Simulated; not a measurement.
# La2AgSb4Au: levels at named points, part 2 of 2

Aim: the gap, band edges and levels at named points of La2AgSb4Au.

DFT PBEsol, scalar-relativistic, plane waves, PAW. Earlier steps stand in the parts before.

## 4. Levels with PBEsol

input.yaml reads:

```yaml
crystal:
  lattice:
    - [4.3889775752, -4.3889775752, 0.0]
    - [4.3921709796, 4.3921709796, 0.0]
    - [0.0, 0.0, 10.5403325615]
  atoms:
    - { symbol: La, position: [0.752833504, 0.25, 0.2553159018] }
    - { symbol: La, position: [0.247166496, 0.75, 0.2553159018] }
    - { symbol: La, position: [0.247166496, 0.25, 0.7446840982] }
    - { symbol: La, position: [0.752833504, 0.75, 0.7446840982] }
    - { symbol: Au, position: [0.0, 0.0, 0.0] }
    - { symbol: Ag, position: [0.5, 0.5, 0.0] }
    - { symbol: Au, position: [0.0, 0.5, 0.0] }
    - { symbol: Ag, position: [0.5, 0.0, 0.0] }
    - { symbol: Sb, position: [0.7497195398, 0.25, 0.8287276708] }
    - { symbol: Sb, position: [0.2502804602, 0.75, 0.8287276708] }
    - { symbol: Sb, position: [0.2502804602, 0.25, 0.1712723292] }
    - { symbol: Sb, position: [0.7497195398, 0.75, 0.1712723292] }
    - { symbol: Sb, position: [0.0, 0.0, 0.5] }
    - { symbol: Sb, position: [0.5, 0.5, 0.5] }
    - { symbol: Sb, position: [0.0, 0.5, 0.5] }
    - { symbol: Sb, position: [0.5, 0.0, 0.5] }
basis:
  ecutwfc: 420
kpoints:
  mp_grid: { grid: [6, 6, 4] }
  band_path:
    path: [[0.0, 0.0, 0.0], [0.0, 0.0, -0.5], [-0.5, -0.5, 0.0]]
    npoints: 1
hamiltonian:
  xc: pbesol
scf:
  occupations: { method: gaussian, width: 0.1 }
  n_extra_bands: 11
output:
  forces: true
  stress: true
  eigenvalues: true
```

Run with:

```sh
> dft run input.yaml --threads 4 --pin off --max-ram 10240MiB --backend cpu --events-out ev --progress --plain --runs-dir out
```

Standard output:

```text
Warning: RAYON_NUM_THREADS=4 ignored (pool sized by the plan → 4); use --threads N
scf.n_extra_bands = 11 over 120 filled bands (N_el = 240.0): the run solves 131 bands
Engine: dft, x86_64-unknown-linux-gnu
Pseudopotentials: kind: paw
Pseudopotential: La, paw, valence charge 11, recommended cutoff 420 eV (normal), La.paw
Pseudopotential: Au, paw, valence charge 19, recommended cutoff 420 eV (normal), Au.paw
Pseudopotential: Ag, paw, valence charge 19, recommended cutoff 420 eV (normal), Ag.paw
Pseudopotential: Sb, paw, valence charge 15, recommended cutoff 420 eV (normal), Sb.paw
Functional definition: PBEsol
  exchange = pbesol_x
  correlation = pbesol_c
Crystal: 16 atoms, lattice volume = 406.375 Å³
Basis set: ecut = 420 eV, 7963 PW (Γ), exchange–correlation on 90×90×144 points (8 copies of the dense FFT grid, shifted against one another)
Bands: 131, of which v1, the nominal top of the filled ones, is band 120 counted from 1 (119 counted from 0)
Symmetry: 8 space group operations
Space group: Pccm (ITA 49), of the structure as read, at distance tolerance 7.4e-5 Å
k-points: 48 of 144
Non-local potential: La, projectors of the file, l = 0: 3, l = 1: 2, l = 2: 2, l = 3: 3
Non-local potential: Au, projectors of the file, l = 0: 3, l = 1: 2, l = 2: 2, l = 3: 1
Non-local potential: Ag, projectors of the file, l = 0: 3, l = 1: 2, l = 2: 2, l = 3: 1
Non-local potential: Sb, projectors of the file, l = 0: 2, l = 1: 2, l = 2: 2, l = 3: 2
PAW form: soft (Blöchl's): semilocal exchange-correlation on the pseudo side does not see the compensation charge
PAW frozen core: La, regenerated for the run's functional, and the local potential with it (the file was generated under x = pbe(κ = 0.804, μ = 0.2195149727645171), c = pbe(β = 0.06672455060314922))
PAW frozen core: Au, regenerated for the run's functional, and the local potential with it (the file was generated under x = pbe(κ = 0.804, μ = 0.2195149727645171), c = pbe(β = 0.06672455060314922))
PAW frozen core: Ag, regenerated for the run's functional, and the local potential with it (the file was generated under x = pbe(κ = 0.804, μ = 0.2195149727645171), c = pbe(β = 0.06672455060314922))
PAW frozen core: Sb, regenerated for the run's functional, and the local potential with it (the file was generated under x = pbe(κ = 0.804, μ = 0.2195149727645171), c = pbe(β = 0.06672455060314922))
PAW one-centre angular grid: La, 590 points (default); XC on 64 Gauss nodes
PAW one-centre angular grid: Au, 590 points (default); XC on 64 Gauss nodes
PAW one-centre angular grid: Ag, 590 points (default); XC on 64 Gauss nodes
PAW one-centre angular grid: Sb, 590 points (default); XC on 64 Gauss nodes
Initial density: superposition of atomic densities (neutral atoms: chi_scale 0, normalization atom), corrected by the library's trained network
Initial wavefunctions: pseudopotential atomic-orbital guess
Functional: x = pbesol(κ = 0.804, μ = 0.12345679012345678), c = pbesol(β = 0.046)
SCF iter   1: F=—  HF=-116981.185146 eV  |F-HF|=—  |Δ(HF+E_count)|=         —  Δρ=5.32e-3  dr2=1.68e-1  ethr=1.77e-3  ⟨swp⟩=7.2  Hψ=25549  notcnv=0
preconditioner: auto → Kerker (q_TF=auto, 2.499 Å⁻¹)  [metal: Δε(μ)=0.004 eV  Ē_g=8.279 eV  σ=0.100 eV  W_gap=0.03  n_scr=108 (ndim 8)  ℏωp=20.2 eV  f_vac=0.000  D(μ)=4.86/eV (n_scr^D=20)]
SCF iter   2: F=—  HF=-116981.166555 eV  |F-HF|=—  |Δ(HF+E_count)|=   1.86e-2  Δρ=2.17e-3  dr2=2.77e-2  ethr=6.99e-5  ⟨swp⟩=2.0  Hψ=13370  notcnv=0
SCF iter   3: F=—  HF=-116981.164381 eV  |F-HF|=—  |Δ(HF+E_count)|=   2.17e-3  Δρ=9.04e-4  dr2=7.97e-3  ethr=1.16e-5  ⟨swp⟩=1.8  Hψ=6304  notcnv=0
SCF iter   4: F=—  HF=-116981.164003 eV  |F-HF|=—  |Δ(HF+E_count)|=   3.79e-4  Δρ=2.30e-4  dr2=6.51e-4  ethr=3.32e-6  ⟨swp⟩=2.1  Hψ=8338  notcnv=0
SCF iter   5: F=—  HF=-116981.163952 eV  |F-HF|=—  |Δ(HF+E_count)|=   5.09e-5  Δρ=9.36e-5  dr2=1.68e-4  ethr=2.71e-7  ⟨swp⟩=2.0  Hψ=8229  notcnv=0
SCF iter   6: F=—  HF=-116981.163933 eV  |F-HF|=—  |Δ(HF+E_count)|=   1.85e-5  Δρ=3.34e-5  dr2=1.96e-5  ethr=7.02e-8  ⟨swp⟩=2.1  Hψ=8564  notcnv=0
SCF iter   7: F=—  HF=-116981.163921 eV  |F-HF|=—  |Δ(HF+E_count)|=   1.25e-5  Δρ=1.24e-5  dr2=2.81e-6  ethr=8.17e-9  ⟨swp⟩=2.1  Hψ=10628  notcnv=0  defer=14
SCF iter   8: F=—  HF=-116981.163920 eV  |F-HF|=—  |Δ(HF+E_count)|=   3.36e-7  Δρ=4.93e-6  dr2=1.96e-7  ethr=1.17e-9  ⟨swp⟩=2.0  Hψ=8868  notcnv=0  defer=17
SCF iter   9: F=-116981.163920 eV  HF=-116981.163920 eV  |F-HF|=4.07e-8  |Δ(HF+E_count)|=   2.82e-8  Δρ=2.37e-6  dr2=4.97e-8  ethr=4.17e-11  ⟨swp⟩=12.3  Hψ=35279  notcnv=0
SCF 1 converged in 9 iterations: F = -116981.163920 eV  dr2 = 4.97e-8
NSCF: frozen V_eff on 3 k-points
SCF converged after 9 iterations
Free energy (F): -116981.163920 eV
Harris-Foulkes:  -116981.163920 eV  (|F-HF|=4.07e-8)
Internal energy: -116981.138043 eV  (E = F + TS)
E sigma→0 (E₀):  -116981.150982 eV
Entropy (-TS):   -0.025877 eV (-1.617 meV/atom)
Fermi energy:    13.074027 eV
--- Per-component energies (eV) ---
  E_band       = -2356.552544
  E_kinetic    = 4705.244970
  E_local      = -27814.497246  (includes V_loc(G=0)·N_el)
  E_nonlocal   = 3627.912322
  E_hartree    = 12648.073255
  E_xc         = -2482.535730
  E_vxc        = -2391.934966  (∫ρ·V_xc dr)
  E_paw        = -84122.707480  (= ΣΔE_a)
  E_vpaw       = -5779.452435  (= ΣTr[D̂ρ^β])
  E_aug_tail   = 0.003329  (compensation charges beyond the density's cutoff)
  E_ewald      = -23547.228793
  E_core_change = 4.597330  (= ΣΔE_core)
  E_smearing   = -0.025877  (= −TS)
  E_closure    = 0.000000  (closes the sum)
  Σ components = -116981.163920   (vs F -116981.163920, Δ=0.00e0)
--- Forces (eV/Å), atoms counted from 1 ---
  atom   1  La     0.00085234    -0.00085234    -0.00170109
  atom   2  La    -0.00085234     0.00085234    -0.00170109
  atom   3  La    -0.00085234     0.00085234     0.00170109
  atom   4  La     0.00085234    -0.00085234     0.00170109
  atom   5  Au     0.00000000     0.00000000    -0.00000000
  atom   6  Ag     0.00000000     0.00000000     0.00000000
  atom   7  Au     0.00000000    -0.00000000     0.00000000
  atom   8  Ag     0.00000000    -0.00000000    -0.00000000
  atom   9  Sb     0.00009384    -0.00009384    -0.00206616
  atom  10  Sb    -0.00009384     0.00009384    -0.00206616
  atom  11  Sb    -0.00009384     0.00009384     0.00206616
  atom  12  Sb     0.00009384    -0.00009384     0.00206616
  atom  13  Sb     0.00000000    -0.00000000     0.00000000
  atom  14  Sb     0.00000000    -0.00000000     0.00000000
  atom  15  Sb     0.00000000     0.00000000    -0.00000000
  atom  16  Sb     0.00000000     0.00000000    -0.00000000
  max |Σ_I F_I| component: 2.60e-18 eV/Å
--- Stress (GPa, compression-positive) ---
        0.005623       0.000200       0.000000
        0.000200       0.005623      -0.000000
        0.000000      -0.000000       0.008047
  P = ⅓ Tr σ = 0.0064 GPa (0.064 kbar)
--- Band table (eV; the first three rows and the last of 48) ---
  k-point 0: bands = ["-92.6187", "-92.6175", "-79.0433", "-79.0414", "-44.0550", "-44.0511", "-44.0137", "-44.0020", "-43.9981", "-43.9665", "-42.5792", "-42.5761", "-42.5526", "-42.5248", "-42.5218", "-42.5164", "-19.3185", "-19.3175", "-19.2981", "-19.2981", "-15.7300", "-15.6551", "-15.6339", "-15.6329", "-15.5987", "-15.5983", "-15.5528", "-15.5031", "-15.5029", "-15.4984", "-15.4981", "-15.4807", "-15.4768", "-15.4510", "-15.4508", "-15.4465", "-15.4463", "-15.4052", "-15.4049", "-15.3886", "-15.3878", "-15.3869", "-15.3869", "-15.3850", "-15.3842", "-15.3828", "-15.3824", "-15.3823", "-15.3776", "-15.3769", "-15.3760", "-15.3759", "-15.3540", "-15.3533", "-15.3490", "-15.3489", "-15.3411", "-15.3396", "-15.3343", "-15.3343", "-3.2753", "-3.2574", "-3.2574", "-3.2319", "-3.2318", "-3.1561", "-3.0939", "-3.0938", "-3.0243", "-3.0238", "-3.0207", "-3.0200", "1.8405", "2.9783", "3.4235", "3.5916", "3.5920", "4.3691", "4.3786", "6.9879", "7.0452", "7.2483", "7.3976", "7.4285", "7.5874", "7.6580", "7.6584", "7.9010", "7.9046", "8.2253", "8.2563", "8.5913", "8.6446", "8.6515", "8.6549", "8.7191", "8.8026", "8.9415", "9.0482", "9.1835", "9.5232", "9.5567", "9.9913", "10.0616", "10.0693", "10.1670", "10.6749", "10.6792", "10.7139", "10.7177", "11.0888", "11.1725", "11.4459", "11.4504", "11.6246", "11.6285", "11.8201", "12.4139", "13.2553", "13.5278", "13.5450", "14.4696", "14.7778", "14.8366", "14.9271", "15.0370", "15.0402", "15.1094", "15.1096", "15.2062", "15.2092"]
  k-point 1: bands = ["-92.6187", "-92.6175", "-79.0433", "-79.0414", "-44.0550", "-44.0511", "-44.0137", "-44.0020", "-43.9981", "-43.9665", "-42.5792", "-42.5761", "-42.5526", "-42.5248", "-42.5218", "-42.5164", "-19.3184", "-19.3176", "-19.2981", "-19.2981", "-15.7300", "-15.6551", "-15.6339", "-15.6329", "-15.5987", "-15.5983", "-15.5528", "-15.5031", "-15.5029", "-15.4984", "-15.4982", "-15.4807", "-15.4769", "-15.4510", "-15.4508", "-15.4465", "-15.4463", "-15.4051", "-15.4049", "-15.3888", "-15.3876", "-15.3869", "-15.3869", "-15.3850", "-15.3846", "-15.3825", "-15.3825", "-15.3823", "-15.3777", "-15.3768", "-15.3760", "-15.3758", "-15.3540", "-15.3533", "-15.3490", "-15.3489", "-15.3411", "-15.3395", "-15.3343", "-15.3343", "-3.2625", "-3.2538", "-3.2538", "-3.2354", "-3.2353", "-3.1702", "-3.0939", "-3.0938", "-3.0257", "-3.0251", "-3.0193", "-3.0187", "1.8914", "2.8251", "3.5267", "3.5915", "3.5919", "4.3711", "4.3805", "6.9904", "7.0039", "7.2418", "7.4000", "7.5109", "7.5874", "7.6566", "7.6571", "7.9795", "7.9839", "8.2222", "8.2520", "8.5554", "8.5916", "8.6356", "8.6477", "8.6553", "8.7061", "8.8714", "9.0480", "9.1839", "9.3287", "9.5232", "9.9906", "10.0742", "10.0819", "10.4550", "10.7503", "10.7546", "10.8448", "10.8491", "11.0978", "11.1623", "11.4263", "11.4319", "11.5914", "11.5957", "11.9184", "12.1878", "13.1786", "13.5527", "13.5721", "14.3368", "14.8138", "14.9028", "14.9343", "15.0286", "15.0430", "15.0585", "15.0748", "15.1027", "15.1063"]
  k-point 2: bands = ["-92.6187", "-92.6175", "-79.0433", "-79.0414", "-44.0550", "-44.0511", "-44.0137", "-44.0020", "-43.9981", "-43.9665", "-42.5792", "-42.5761", "-42.5526", "-42.5248", "-42.5218", "-42.5164", "-19.3181", "-19.3179", "-19.2981", "-19.2981", "-15.7300", "-15.6551", "-15.6339", "-15.6329", "-15.5987", "-15.5983", "-15.5528", "-15.5031", "-15.5029", "-15.4984", "-15.4982", "-15.4807", "-15.4768", "-15.4510", "-15.4508", "-15.4465", "-15.4463", "-15.4051", "-15.4048", "-15.3890", "-15.3874", "-15.3869", "-15.3869", "-15.3850", "-15.3848", "-15.3825", "-15.3823", "-15.3822", "-15.3777", "-15.3767", "-15.3761", "-15.3758", "-15.3540", "-15.3533", "-15.3490", "-15.3489", "-15.3412", "-15.3395", "-15.3343", "-15.3343", "-3.2490", "-3.2469", "-3.2424", "-3.2423", "-3.2412", "-3.1905", "-3.0939", "-3.0938", "-3.0267", "-3.0260", "-3.0184", "-3.0177", "1.9533", "2.6916", "3.5913", "3.5918", "3.5991", "4.3730", "4.3823", "6.9724", "6.9929", "7.2353", "7.3959", "7.5874", "7.5959", "7.6553", "7.6558", "8.1155", "8.1212", "8.2191", "8.2473", "8.3771", "8.4244", "8.5918", "8.6524", "8.6557", "8.6934", "8.8366", "9.0478", "9.1631", "9.1843", "9.5232", "9.9899", "10.0872", "10.0948", "10.6899", "10.7897", "10.7955", "11.0110", "11.0144", "11.1364", "11.1488", "11.4060", "11.4144", "11.5582", "11.5631", "11.9256", "12.0353", "13.0764", "13.5767", "13.5995", "14.2337", "14.8181", "14.8507", "14.8574", "14.9711", "14.9717", "15.0201", "15.0251", "15.1210", "15.1233"]
  k-point 47: bands = ["-92.6181", "-92.6181", "-79.0424", "-79.0424", "-44.0530", "-44.0530", "-43.9998", "-43.9998", "-43.9901", "-43.9901", "-42.5777", "-42.5777", "-42.5345", "-42.5345", "-42.5236", "-42.5236", "-19.3057", "-19.3057", "-19.3057", "-19.3057", "-15.6082", "-15.6082", "-15.6076", "-15.6076", "-15.6017", "-15.6017", "-15.6011", "-15.6011", "-15.4752", "-15.4752", "-15.4747", "-15.4747", "-15.4747", "-15.4747", "-15.4743", "-15.4743", "-15.4301", "-15.4301", "-15.4293", "-15.4293", "-15.3881", "-15.3881", "-15.3879", "-15.3879", "-15.3826", "-15.3826", "-15.3820", "-15.3820", "-15.3774", "-15.3774", "-15.3773", "-15.3773", "-15.3557", "-15.3557", "-15.3557", "-15.3557", "-15.3374", "-15.3374", "-15.3372", "-15.3372", "-3.3529", "-3.3529", "-3.3507", "-3.3507", "-3.1468", "-3.1468", "-3.1457", "-3.1457", "-2.9731", "-2.9731", "-2.9730", "-2.9730", "3.6572", "3.6572", "3.6859", "3.6859", "3.7266", "3.7266", "3.8032", "3.8032", "7.8283", "7.8283", "7.9862", "7.9862", "8.0374", "8.0374", "8.0551", "8.0551", "8.2167", "8.2167", "8.3158", "8.3158", "8.4253", "8.4253", "8.6248", "8.6248", "8.7709", "8.7709", "8.8635", "8.8635", "9.0805", "9.0805", "9.2924", "9.2924", "10.3696", "10.3696", "10.4309", "10.4309", "11.5742", "11.5742", "11.6340", "11.6340", "12.3590", "12.3590", "12.3899", "12.3899", "12.5065", "12.5065", "12.5627", "12.5627", "13.2376", "13.2376", "13.2558", "13.2558", "14.4888", "14.4888", "14.5529", "14.5529", "15.1052", "15.1052", "15.1534"]
```

Wall time 41 s (4 threads of Intel Xeon Platinum 8488C (Sapphire Rapids), shared host); peak memory 2.6 GiB.

Levels at named points, in eV from the top of the last band filled by count:

```csv
point,band 118,band 119,band 120,band 121,band 122,band 123
Γ,-1.16,-0.32,-0.05,-0.03,0.89,1.20
top*,-1.54,-0.50,0.00,0.02,0.66,1.24
bottom*,-1.26,-1.22,-1.22,-0.87,-0.87,-0.86
```

* Points where the relaxation's level has its edges, typed into the path; another level's edges can lie beside them.

## 5. The ladder

```csv
level,k mesh,gap (eV),least direct gap (eV),top at,bottom at,CPU time (s)
PBEsol,6×6×4,0.00,0.02,"(0.00, 0.00, -0.50)","(-0.50, -0.50, 0.00)",160
```

Gaps are by band count over the mesh and the named points; a gap of 0 means that the bands overlap or touch.

## 6. Results

The summary covers parts 1 to 2. Changes of volume or cell count from the first structure of part 1.

| quantity | value |
| --- | --- |
| relaxed cell | a = 6.207 Å, b = 10.540 Å, c = 6.211 Å, α = 90.00°, β = 90.00°, γ = 90.00° |
| space group (0.01 Å) | Pccm (No. 49) |
| volume | 25.40 Å³/atom |
| gap, PBEsol | 0.00 eV |

**Reading.** The relaxed volume is 3.2 % smaller than at the start. The shape changed too: the edges of the input's cell moved by +0.4, +0.5, -4.1 %. At PBEsol the bands touch or overlap. Spin-orbit coupling is left out for Au, La, Sb.
